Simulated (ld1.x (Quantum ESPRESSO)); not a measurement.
# An ultrasoft potential for Cl, from input to tests

Do these settings give a usable potential? It is generated, then checked for transferability, scattering, ghosts and hardness.

The numbers are computed with ld1.x (Quantum ESPRESSO) 7.5 (PBEsol, scalar-relativistic, spin-unpolarised reference atom).

### Step 1. The design

Typed settings, in words:

```
element                 : chlorine (Cl, Z = 17)
type                    : ultrasoft
frozen core             : [He]
valence charge          : 15
reference configuration : 2s2 2p6 3s1 3p6
partial waves           : 2s (bound): rcut 0.60, rcutus 0.70 bohr; 3s (bound): rcut 0.60, rcutus 0.70 bohr; 2p (bound): rcut 0.70, rcutus 0.80 bohr; 3p (bound): rcut 0.70, rcutus 0.80 bohr; 3d channel at 0.1 Ry: rcut 0.55, rcutus 0.65 bohr; 3d channel at 1.85 Ry: rcut 0.55, rcutus 0.65 bohr
local potential         : all-electron potential smoothed inside 0.70 bohr (lloc = -2)
core correction         : a·sin(br)/r model core inside 0.65 bohr
augmentation charge     : PSQ, radius 0.45 bohr
```

The outer shells as boxes (Hund's rule for the drawing; the calculation is spin-unpolarised):

```
[He] core
2s [↑↓]
2p [↑↓][↑↓][↑↓]
3s [↑ ]
3p [↑↓][↑↓][↑↓]
```

### Step 2. Generation

File Cl.in:

```
 &input
   title='Cl', zed=17., rel=1, dft='PBESOL', iswitch=3,
   config='[Ne] 3s1 3p6 3d-2',
   nld=3, rlderiv=0.90, eminld=-21.0, emaxld=5.0, deld=0.1
 /
 &inputp
   pseudotype=3, tm=.true., lloc=-2, rcloc=0.70,
   nlcc=.true., rcore=0.65,
   which_augfun='PSQ', rmatch_augfun=0.45,
   file_pseudopw='Cl.UPF', file_wfcaegen='ae.wfc', file_wfcncgen='nc.wfc', file_beta='beta', file_chi='chi', file_wfcusgen='us.wfc'
 /
6
2S  1  0   2.00   0.00  0.60  0.70  0.0
3S  2  0   1.00   0.00  0.60  0.70  0.0
2P  2  1   6.00   0.00  0.70  0.80  0.0
3P  3  1   6.00   0.00  0.70  0.80  0.0
3D  3  2  -2.00   0.10  0.55  0.65  0.0
3D  3  2  -2.00   1.85  0.55  0.65  0.0
 &test
   configts(1)='2s2 2p6 3s1 3p6'
 /
```

Run with:

```console
ld1.x < Cl.in > Cl.out
```

Output in Cl.out (without the banner and most projector matrices):

```text
     Program LD1 v.7.5
     --------------------------- All-electron run ----------------------------

     Cl
     scalar relativistic calculation

     atomic number is 17.00
     dft =PBESOL   lsd =0 sic =0 latt =0  beta=0.20 tr2=1.0E-14
     Exchange-correlation= PBESOL
                           (   1   4  10   8   0   0   0)
     mesh =1157 r(mesh) = 101.16842 a.u. xmin = -7.00 dx = 0.01250
     1 Ry =  13.60569312 eV, c = 137.03599908

     n l     nl                  e(Ry)          e(Ha)          e(eV)
     1 0     1S 1( 2.00)      -201.9878      -100.9939     -2748.1840
     2 0     2S 1( 2.00)       -18.6353        -9.3177      -253.5468
     2 1     2P 1( 6.00)       -14.1673        -7.0837      -192.7563
     3 0     3S 1( 1.00)        -1.5636        -0.7818       -21.2745
     3 1     3P 1( 6.00)        -0.6692        -0.3346        -9.1048

     final scf error:  3.0E-15 reached in  22 iterations

     Etot =    -920.592127 Ry,    -460.296064 Ha,  -12525.293976 eV

     Ekin =     924.557836 Ry,     462.278918 Ha,   12579.250194 eV
     Encl =   -2195.996399 Ry,   -1097.998199 Ha,  -29878.053102 eV
     Eh   =     405.461956 Ry,     202.730978 Ha,    5516.590953 eV
     Exc  =     -54.615521 Ry,     -27.307761 Ha,    -743.082020 eV

     normalization and overlap integrals

     s(1S/1S) =  1.000000  <r> =   0.0911  <r2> =    0.0112  r(max) =   0.0596
     s(2S/2S) =  1.000000  <r> =   0.4447  <r2> =    0.2350  r(max) =   0.3603
     s(2P/2P) =  1.000000  <r> =   0.4072  <r2> =    0.2066  r(max) =   0.3025
     s(3S/3S) =  1.000000  <r> =   1.5271  <r2> =    2.7137  r(max) =   1.2735
     s(3P/3P) =  1.000000  <r> =   1.8178  <r2> =    3.9757  r(max) =   1.4252

     ------------------------ End of All-electron run ------------------------

     --------------------- Generating US pseudopotential ---------------------

      Generating local potential from pseudized AE potential:
      Matching radius rcloc =   0.7000
      Enforcing V''(0)=0 (lloc=-2)

      Local pseudo, rcloc= 0.699 Estimated cut-off energy=    60.61 Ry

      Computing core charge for nlcc:

       r > 0.66 : true rho core
       r < 0.66 : rho core = a sin(br)/r    a=   0.00  b=   4.52

      Integrated core pseudo-charge :   0.00
      Wfc-us  2S rcutus= 0.699  Estimated cut-off energy=   106.71 Ry
      Wfc-us  3S rcutus= 0.699  Estimated cut-off energy=   218.86 Ry
      Wfc-us  2P rcutus= 0.792  Estimated cut-off energy=   134.08 Ry
      Wfc-us  3P rcutus= 0.792  Estimated cut-off energy=   260.88 Ry
      Wfc-us  3D rcutus= 0.648  Estimated cut-off energy=   249.22 Ry
      Wfc-us  3D rcutus= 0.648  Estimated cut-off energy=   251.23 Ry

     Q pseudized with Bessel functions
     Expected ecutrho=    1753.0874 due to l1=  2   l2=  2

       Warning: n=2, l=1 expected 0 nodes, found 1
       Setting wfc to zero for this iteration
       (This warning will only be printed once per wavefunction)

     ------------------- End of pseudopotential generation -------------------

     [... the all-electron block is printed once more ...]


     Computing logarithmic derivative in   0.90308
       Zero norm: self consistency problem; state:  2 (l=  1, j=0.0)
       Zero norm: self consistency problem; state:  2 (l=  1, j=0.0)
       Zero norm: self consistency problem; state:  2 (l=  1, j=0.0)
       Zero norm: self consistency problem; state:  2 (l=  1, j=0.0)
       Zero norm: self consistency problem; state:  2 (l=  1, j=0.0)
       Zero norm: self consistency problem; state:  2 (l=  1, j=0.0)
       Zero norm: self consistency problem; state:  2 (l=  1, j=0.0)
       Zero norm: self consistency problem; state:  2 (l=  1, j=0.0)
       Zero norm: self consistency problem; state:  2 (l=  1, j=0.0)
       Zero norm: self consistency problem; state:  2 (l=  1, j=0.0)
       Zero norm: self consistency problem; state:  2 (l=  1, j=0.0)
       Zero norm: self consistency problem; state:  2 (l=  1, j=0.0)
       Zero norm: self consistency problem; state:  2 (l=  1, j=0.0)
       Zero norm: self consistency problem; state:  2 (l=  1, j=0.0)
       Zero norm: self consistency problem; state:  2 (l=  1, j=0.0)
       Zero norm: self consistency problem; state:  2 (l=  1, j=0.0)
       Zero norm: self consistency problem; state:  2 (l=  1, j=0.0)
       Zero norm: self consistency problem; state:  2 (l=  1, j=0.0)
       Zero norm: self consistency problem; state:  2 (l=  1, j=0.0)
       Zero norm: self consistency problem; state:  2 (l=  1, j=0.0)
       Zero norm: self consistency problem; state:  2 (l=  1, j=0.0)
       Zero norm: self consistency problem; state:  2 (l=  1, j=0.0)
       Zero norm: self consistency problem; state:  2 (l=  1, j=0.0)
       Zero norm: self consistency problem; state:  2 (l=  1, j=0.0)
       Zero norm: self consistency problem; state:  2 (l=  1, j=0.0)
       Zero norm: self consistency problem; state:  2 (l=  1, j=0.0)
       Zero norm: self consistency problem; state:  2 (l=  1, j=0.0)
       Zero norm: self consistency problem; state:  2 (l=  1, j=0.0)
       Zero norm: self consistency problem; state:  2 (l=  1, j=0.0)
     Computing logarithmic derivative in   0.90308
     Computing the partial wave expansion
     R is outside the sphere for l=    0 j= 0.00
     R is outside the sphere for l=    0 j= 0.00
     R is outside the sphere for l=    1 j= 0.00
     R is outside the sphere for l=    1 j= 0.00
     R is outside the sphere for l=    2 j= 0.00
     R is outside the sphere for l=    2 j= 0.00

     ---------------------- Testing the pseudopotential ----------------------

     Cl
     scalar relativistic calculation

     atomic number is 17.00   valence charge is 15.00
     dft =PBESOL   lsd =0 sic =0 latt =0  beta=0.20 tr2=1.0E-14
     mesh =1157 r(mesh) = 101.16842 xmin = -7.00 dx = 0.01250

     n l     nl             e AE (Ry)        e PS (Ry)    De AE-PS (Ry)
     1 0     2S   1( 2.00)      -18.63534      -18.63439       -0.00095
     2 1     2P   1( 6.00)      -14.16733      -14.16624       -0.00109
     2 0     3S   1( 1.00)       -1.56365       -1.56351       -0.00014
     3 1     3P   1( 6.00)       -0.66919       -0.66908       -0.00011

     eps = 4.3E-15  iter =167

     Etot =    -920.592127 Ry,    -460.296064 Ha,  -12525.293976 eV
     Etotps =  -362.504222 Ry,    -181.252111 Ha,   -4932.121198 eV

     Ekin =     170.941244 Ry,      85.470622 Ha,    2325.774105 eV
     Encl =    -654.225216 Ry,    -327.112608 Ha,   -8901.187524 eV
     Ehrt =     244.698327 Ry,     122.349164 Ha,    3329.290350 eV
     Ecxc =     -32.412069 Ry,     -16.206034 Ha,    -440.988660 eV
     (Ecc =      -0.000001 Ry,      -0.000001 Ha,      -0.000019 eV)
     Epseu=     -91.506508 Ry,     -45.753254 Ha,   -1245.009469 eV

     ---------------------- End of pseudopotential test ----------------------
```

Wall time 1.7 s (1 thread of Neoverse-V2, shared host). This counts the later configuration tests of the new file too.

Partial waves on a coarse radial grid (AE all-electron, PS pseudo):

```csv
r (bohr),2s AE,2s PS,3p AE,3p PS
0.040,-0.7294,0.3003,0.0517,0.0351
0.080,-0.5408,0.5887,0.1482,0.1347
0.120,-0.0524,0.8541,0.2412,0.2822
0.160,0.4634,1.0867,0.3113,0.4537
0.200,0.8970,1.2792,0.3528,0.6215
0.240,1.2158,1.4263,0.3663,0.7591
0.280,1.4221,1.5258,0.3556,0.8457
0.320,1.5321,1.5780,0.3249,0.8689
0.360,1.5665,1.5861,0.2791,0.8269
0.400,1.5445,1.5550,0.2220,0.7268
0.440,1.4830,1.4919,0.1573,0.5840
0.480,1.3956,1.4042,0.0880,0.4172
0.520,1.2928,1.3003,0.0163,0.2460
0.560,1.1825,1.1877,-0.0558,0.0864
0.600,1.0706,1.0732,-0.1268,-0.0513
0.640,0.9610,0.9617,-0.1956,-0.1632
0.680,0.8565,0.8566,-0.2613,-0.2513
0.720,0.7588,0.7588,-0.3235,-0.3218
0.760,0.6688,0.6688,-0.3816,-0.3816
0.800,0.5869,0.5869,-0.4356,-0.4356
0.840,0.5131,0.5131,-0.4853,-0.4853
0.880,0.4472,0.4472,-0.5307,-0.5307
0.920,0.3886,0.3886,-0.5718,-0.5718
0.960,0.3369,0.3369,-0.6087,-0.6087
1.000,0.2914,0.2914,-0.6414,-0.6414
1.040,0.2515,0.2515,-0.6701,-0.6701
```

### Step 3. Configuration tests

File Cl.test.in:

```
 &input
   title='Cl', zed=17., rel=1, dft='PBESOL', iswitch=2,
   config='[Ne] 3s1 3p6 3d-2'
 /
 &test
   file_pseudo='Cl.UPF', nconf=8,
   configts(1)='2s2 2p6 3s1 3p6',
   configts(2)='2s2 2p6 3s2 3p5',
   configts(3)='2s2 2p6 3s2 3p4',
   configts(4)='2s2 2p6 3s2 3p3',
   configts(5)='2s2 2p6 3s2 3p5.3',
   configts(6)='2s2 2p5 3s2 3p5',
   configts(7)='2s2 2p6 3s2 3p1',
   configts(8)='2s2 2p6 3s1 3p5'
 /
```

Run with:

```console
ld1.x < Cl.test.in > Cl.test.out
```

Cl.test.out, the pseudopotential blocks, each with the warnings that came before it:

```text
     Warning: convergence not achieved
     Warning: n=2, l=1 expected 0 nodes, found 1
     ---------------------- Testing the pseudopotential ----------------------

     Cl
     scalar relativistic calculation

     atomic number is 17.00   valence charge is 15.00
     dft =PBESOL   lsd =0 sic =0 latt =0  beta=0.20 tr2=1.0E-14
     mesh =1157 r(mesh) = 101.16842 xmin = -7.00 dx = 0.01250

     n l     nl             e AE (Ry)        e PS (Ry)    De AE-PS (Ry)
     1 0     2S   1( 2.00)      -18.63534      -18.63436       -0.00098
     2 1     2P   1( 6.00)      -14.16733      -14.16622       -0.00111
     2 0     3S   1( 1.00)       -1.56365       -1.56350       -0.00015
     3 1     3P   1( 6.00)       -0.66919       -0.66907       -0.00012

     eps = 3.1E-09  iter =201

     Etot =    -920.592127 Ry,    -460.296064 Ha,  -12525.293977 eV
     Etotps =  -362.503717 Ry,    -181.251858 Ha,   -4932.114329 eV

     Ekin =     170.941126 Ry,      85.470563 Ha,    2325.772498 eV
     Encl =    -654.224922 Ry,    -327.112461 Ha,   -8901.183528 eV
     Ehrt =     244.698114 Ry,     122.349057 Ha,    3329.287441 eV
     Ecxc =     -32.412048 Ry,     -16.206024 Ha,    -440.988373 eV
     (Ecc =      -0.000001 Ry,      -0.000001 Ha,      -0.000019 eV)
     Epseu=     -91.505986 Ry,     -45.752993 Ha,   -1245.002366 eV

     ---------------------- End of pseudopotential test ----------------------
```

7 tests gave no usable energy difference (2s2 2p6 3s2 3p5; 2s2 2p6 3s2 3p4; 2s2 2p6 3s2 3p3; 2s2 2p6 3s2 3p5.3; others); the test run stopped with "negative rho".

### Step 4. Does it scatter like the atom?

Taken from the files of the generation run. The phase is arctan(r·u′/u) with u = r·R, unwrapped, with energies in Ry. A pole is an energy at which the radial function vanishes at the test radius. The pseudo phase is shifted by a multiple of π to meet the all-electron one at the reference energy. Levels narrower than the energy grid can be missing from the poles. The last column is the largest difference on the grid between −1 and +1 Ry.

| channel | radius (bohr) | reference (Ry) | poles AE | poles PS | window around the reference with phases within 0.05 rad (Ry) | largest difference near zero (rad) |
| --- | --- | --- | --- | --- | --- | --- |
| s | 0.90 | -1.56 | -17.29 | -17.29 | the whole range | 0.000 |
| p | 0.90 | -0.67 | -13.05 | -13.05 | the whole range | 0.000 |
| d | 0.90 | 0.10 | none | none | the whole range | 0.000 |

Phases (rad) along the scan:

| E (Ry) | p AE | p PS | d AE | d PS |
| --- | --- | --- | --- | --- |
| -21.00 | 1.248 | 1.248 | 1.331 | 1.331 |
| -19.80 | 1.219 | 1.219 | 1.324 | 1.324 |
| -18.60 | 1.175 | 1.175 | 1.317 | 1.317 |
| -17.40 | 1.094 | 1.094 | 1.309 | 1.309 |
| -16.20 | 0.886 | 0.886 | 1.300 | 1.300 |
| -15.00 | -0.202 | -0.200 | 1.290 | 1.290 |
| -13.80 | -1.400 | -1.399 | 1.278 | 1.278 |
| -12.60 | -1.627 | -1.627 | 1.266 | 1.266 |
| -11.40 | -1.717 | -1.717 | 1.252 | 1.252 |
| -10.20 | -1.770 | -1.770 | 1.236 | 1.236 |
| -9.00 | -1.810 | -1.810 | 1.217 | 1.217 |
| -7.80 | -1.845 | -1.845 | 1.195 | 1.195 |
| -6.60 | -1.878 | -1.877 | 1.170 | 1.169 |
| -5.40 | -1.912 | -1.912 | 1.139 | 1.138 |
| -4.20 | -1.949 | -1.949 | 1.100 | 1.100 |
| -3.00 | -1.992 | -1.992 | 1.052 | 1.052 |
| -1.80 | -2.043 | -2.043 | 0.989 | 0.989 |
| -0.60 | -2.106 | -2.106 | 0.904 | 0.904 |
| 0.60 | -2.188 | -2.188 | 0.786 | 0.786 |
| 1.80 | -2.296 | -2.296 | 0.614 | 0.615 |
| 3.00 | -2.445 | -2.445 | 0.361 | 0.361 |
| 4.20 | -2.654 | -2.653 | 0.010 | 0.010 |

### Step 5. Plane-wave convergence, by spherical Bessel functions

A separate test, outside the generator: the pseudo-atom's Hamiltonian at the reference potential is diagonalised in spherical Bessel functions j_l(qr) that vanish at 20 bohr, with q² up to the cutoff.

All-electron valence levels (Ry): 2s -18.6353, 3s -1.5636, 2p -14.1673, 3p -0.6692. The lowest levels of each channel (Ry) by cutoff; the last column sums, over occupied levels, occupation times the distance from the level at 400 Ry. A positive value at high cutoff is not a bound level.

```csv
cutoff (Ry),s #1,s #2,p #1,p #2,d #1,f #1,Σ f·Δε (mRy)
8,-10.0853,-0.3945,-2.8085,0.0150,0.0755,0.1195,90525.8
25,-16.3349,-1.0569,-10.5047,-0.1635,0.0753,0.1195,30116.3
50,-18.3078,-1.3864,-13.4971,-0.3298,0.0752,0.1195,6888.4
100,-18.6263,-1.5127,-14.1441,-0.4319,0.0752,0.1195,1630.7
180,-18.6347,-1.5622,-14.1660,-0.6255,0.0752,0.1195,271.8
400,-18.6354,-1.5638,-14.1673,-0.6689,0.0752,0.1195,0.0
```

The sum stays within 10 mRy only somewhere over 300 Ry and within 1 mRy only somewhere over 300 Ry. The sum leaves out empty levels, which can need more. Ghost test: no level below the all-electron spectrum of its channel (s, p, d, f tested).

### Step 6. Summary of results

```
                                                quantity                        value
               cutoffs for 10 and 1 mRy, occupied levels  over 300 Ry and over 300 Ry
                                            bound ghosts                   none found
                       largest miss of a reference level                  15 meV (2p)
                                     configuration tests  no usable energy difference
largest phase difference near zero energy, channels read                    0.000 rad
         lowest eigenvalue of the overlap (Bessel basis)                    0.123 (p)
               density cutoff estimated by the generator                      1753 Ry
```

In words: The test run broke off, so later configurations gave nothing; no test gave an energy difference. By its cutoff, over 300 Ry for the looser tolerance, it is very hard. The slowest occupied level is 3p: taken alone it needs over 300 Ry to come within 1 mRy, against 200 Ry for 3s. No bound ghost shows below the valence levels. Near zero energy the phases of the channels with partial waves agree within 0.001 rad. All of this concerns the isolated atom, not yet a solid.
